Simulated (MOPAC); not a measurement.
**PM6-D3H4 run of CH7GaN2 (SMILES [CH3][Ga]([NH2])[NH2])**

Aim: the vertical ionisation energy of CH7GaN2 at PM6-D3H4, from 2 runs. 

Program for the calculation: MOPAC 23.2.5.

2 further runs of the same task are left out: 2 set aside as unsound or not needed.

## 1. The molecule

CH7GaN2 has 11 atoms, charge 0, and is taken as a singlet. SMILES: `[CH3][Ga]([NH2])[NH2]`. The shape was relaxed beforehand at PM6-D3H4.

Bond lengths: C1–Ga2 1.947 Å, Ga2–N3 1.853 Å, Ga2–N4 1.853 Å, C1–H5 1.115 Å, C1–H6 1.117 Å, C1–H7 1.117 Å, N3–H8 1.022 Å, N3–H9 1.022 Å, N4–H10 1.022 Å, N4–H11 1.022 Å. Some angles: C1–Ga2–N3 122.8°, C1–Ga2–N4 123.2°, N3–Ga2–N4 114.0°, Ga2–C1–H5 110.3°, Ga2–C1–H6 109.4°, Ga2–C1–H7 109.5°, Ga2–N3–H8 118.1°, Ga2–N3–H9 117.6°, Ga2–N4–H10 117.7°, Ga2–N4–H11 118.1°.

## 2. The harmonic vibrations at PM6-D3H4

input.mop reads:

```
FORCE THERMO(200,600,200) PM6-D3H4 AUX(PRECISION=6) T=10M THREADS=1
CH7GaN2
[CH3][Ga]([NH2])[NH2]
C     -0.616256 1     1.662962 1     0.048873 1
Ga     0.058313 1    -0.162856 1    -0.007166 1
N      0.029776 1    -1.289418 1     1.464151 1
N      0.786003 1    -0.929344 1    -1.529176 1
H     -0.772252 1     2.050003 1    -0.985566 1
H      0.122912 1     2.315006 1     0.575125 1
H     -1.585414 1     1.685845 1     0.603633 1
H      0.631425 1    -2.115073 1     1.450102 1
H     -0.019618 1    -0.858659 1     2.389684 1
H      0.529018 1    -0.526456 1    -2.432526 1
H      0.865916 1    -1.947281 1    -1.564709 1
```

Run with:

```console
$ mopac input.mop
```

input.out:

```text
MOPAC v23.2.5
PM6-D3H4 CALCULATION RESULTS
[...]
           Empirical Formula: C H7 N2 Ga  =    11 atoms
      MOLECULAR POINT GROUP   :   C1
[...]
 DIPOLE           X         Y         Z       TOTAL
 POINT-CHG.    -0.917     0.023    -0.012     0.917
 HYBRID         0.707     0.002    -0.009     0.707
 SUM           -0.210     0.025    -0.021     0.212
          GRADIENT NORM =   0.00973
[...]
         ENERGY IS NOT MEANINGFULL. ZERO POINT ENERGY PRINTED
[...]
 FREQUENCY           -17.21         C  1 -- H  6         +33.7% (-99.9%)      0.0%
[...]
 FREQUENCY           156.49         C  1 -- Ga 2         +21.0% (347.2%)      0.0%
[...]
 FREQUENCY          2762.35         N  4 -- H 10         +28.5% ( 55.3%)     97.7%
[...]
 FREQUENCY          2825.69         C  1 -- H  5         +34.9% ( 55.5%)     98.2%
[...]
 FREQUENCY          2872.78         N  3 -- H  9         +27.1% ( 50.4%)     99.0%
[...]
 FREQUENCY          2876.28         N  4 -- H 11         +27.3% ( 50.5%)     99.1%
[...]
   TEMP. (K)   PARTITION FUNCTION   H.O.F.    ENTHALPY  HEAT CAPACITY ENTROPY
                                   KCAL/MOL   CAL/MOLE    CAL/K/MOL  CAL/K/MOL
 298.00  VIB.     0.1691D+03                  2846.6643    18.1256    19.7475
         ROT.     0.9750D+05                   888.2803     2.9808    25.8090
         INT.     0.1648D+08                  3734.9446    21.1064    45.5564
         TRA.     0.1221D+28                  1480.4672     4.9680    40.1790
         TOT.                       24.206    5215.4118    26.0744    85.7355
 200.00  VIB.     0.3386D+02                  1327.3754    12.7849    13.6361
         ROT.     0.5361D+05                   596.1613     2.9808    24.6203
[...]
           FORCE CONSTANT IN CARTESIAN COORDINATES (Millidynes/A)
    ATOM   CHEMICAL       X               Y               Z
   NUMBER   SYMBOL  FORCE CONSTANT  FORCE CONSTANT  FORCE CONSTANT
      1       C        5.175797        5.765898        5.620051
      2      Ga        6.450525        5.844610        0.861391
      3       N        6.317853        6.118493        1.184452
      4       N        6.316128        6.125626        1.173478
      5       H        1.035377        3.460756        0.857885
      6       H        0.982803        0.783586        3.534081
      7       H        0.995362        2.252832        2.071115
      8       H        4.218510        0.937228        0.417190
      9       H        1.675722        3.324002        0.554954
     10       H        1.657641        3.346791        0.552098
[...]
 * JOB ENDED NORMALLY *
[...]
```

Wall time 0.16 s (1 thread of Arm Neoverse V2, shared host).

## 3. The doublet cation: the energy at PM6-D3H4

run.mop reads:

```
PM6-D3H4 1SCF DOUBLET CHARGE=1 DISP AUX(PRECISION=6) T=10M THREADS=1
PM6-D3H4 energy

C -0.616256 1 1.662962 1 0.048873 1
Ga 0.058313 1 -0.162856 1 -0.007166 1
N 0.029776 1 -1.289418 1 1.464151 1
N 0.786003 1 -0.929344 1 -1.529176 1
H -0.772252 1 2.050003 1 -0.985566 1
H 0.122912 1 2.315006 1 0.575125 1
H -1.585414 1 1.685845 1 0.603633 1
H 0.631425 1 -2.115073 1 1.450102 1
H -0.019618 1 -0.858659 1 2.389684 1
H 0.529018 1 -0.526456 1 -2.432526 1
H 0.865916 1 -1.947281 1 -1.564709 1
```

Run with:

```console
$ mopac run.mop
```

run.out, shortened:

```text
MOPAC v23.2.5
PM6-D3H4 CALCULATION RESULTS
[...]
           Empirical Formula: C H7 N2 Ga  =    11 atoms
      MOLECULAR POINT GROUP   :   C1
[...]
     SCF FIELD WAS ACHIEVED
[...]
                              SUM =        224.19299 KCAL/MOL = FINAL HEAT OF FORMATION
          TOTAL ENERGY            =       -627.54900 EV
          ELECTRONIC ENERGY       =      -1969.66131 EV
          CORE-CORE REPULSION     =       1342.11231 EV
          COSMO AREA              =        120.30 SQUARE ANGSTROMS
          COSMO VOLUME            =        103.88 CUBIC ANGSTROMS
          IONIZATION POTENTIAL    =         14.297876 EV
          ALPHA SOMO LUMO (EV)    =        -15.864 -5.225
          BETA  SOMO LUMO (EV)    =        -14.298 -8.139
          NO. OF ALPHA ELECTRONS  =         12
          NO. OF BETA  ELECTRONS  =         11
          MOLECULAR WEIGHT        =        116.8147         POINT GROUP:  C1
[...]
                             CARTESIAN COORDINATES
   1    C       -0.616256000     1.662962000     0.048873000
[...]
              NET ATOMIC CHARGES AND DIPOLE CONTRIBUTIONS
  ATOM NO.   TYPE          CHARGE      No. of ELECS.   s-Pop       p-Pop
    1          C          -0.426207        4.4262     1.09740     3.32881
    2         Ga           0.203903        2.7961     1.21171     1.58438
    3          N          -0.381328        5.3813     1.51118     3.87015
    4          N          -0.049099        5.0491     1.49992     3.54918
    5          H           0.187366        0.8126     0.81263
    6          H           0.202576        0.7974     0.79742
    7          H           0.203499        0.7965     0.79650
    8          H           0.250616        0.7494     0.74938
    9          H           0.279798        0.7202     0.72020
   10          H           0.271519        0.7285     0.72848
   11          H           0.257355        0.7426     0.74264
 DIPOLE           X         Y         Z       TOTAL
 POINT-CHG.     1.125    -1.133    -2.283     2.785
 HYBRID         0.731    -1.212    -0.269     1.440
 SUM            1.855    -2.345    -2.551     3.930
[...]
                    (S**2)  =    0.812833
[...]
 * JOB ENDED NORMALLY *
[...]
```

Run time: 0.04 s. Hardware: 1 thread of Arm Neoverse V2, shared host.

## 4. What came out

At PM6-D3H4:

| quantity | value |
| --- | --- |
| run 2, PM6-D3H4: heat of formation | 24.2 kcal/mol |
| run 2, PM6-D3H4: lowest harmonic wavenumber | 17i cm⁻¹ (imaginary) |
| run 2, PM6-D3H4: highest harmonic wavenumber | 2876 cm⁻¹ |
| doublet cation: total energy | -23.06200 Eh |
| doublet cation: HOMO energy (over α and β) | -14.30 eV |
| doublet cation: LUMO energy (over α and β) | -8.14 eV |
| doublet cation: dispersion energy | -3.15 kJ/mol |
| doublet cation: heat of formation | 224.2 kcal/mol |
| doublet cation: ⟨S²⟩ | 0.813 |
| vertical ionisation energy (to the doublet cation) | 8.672 eV |

In words: Removing an electron at fixed nuclei costs 8.67 eV (837 kJ/mol). 1 mode is imaginary (lowest 17i cm⁻¹); so small a value may be numerical noise or a very soft motion.
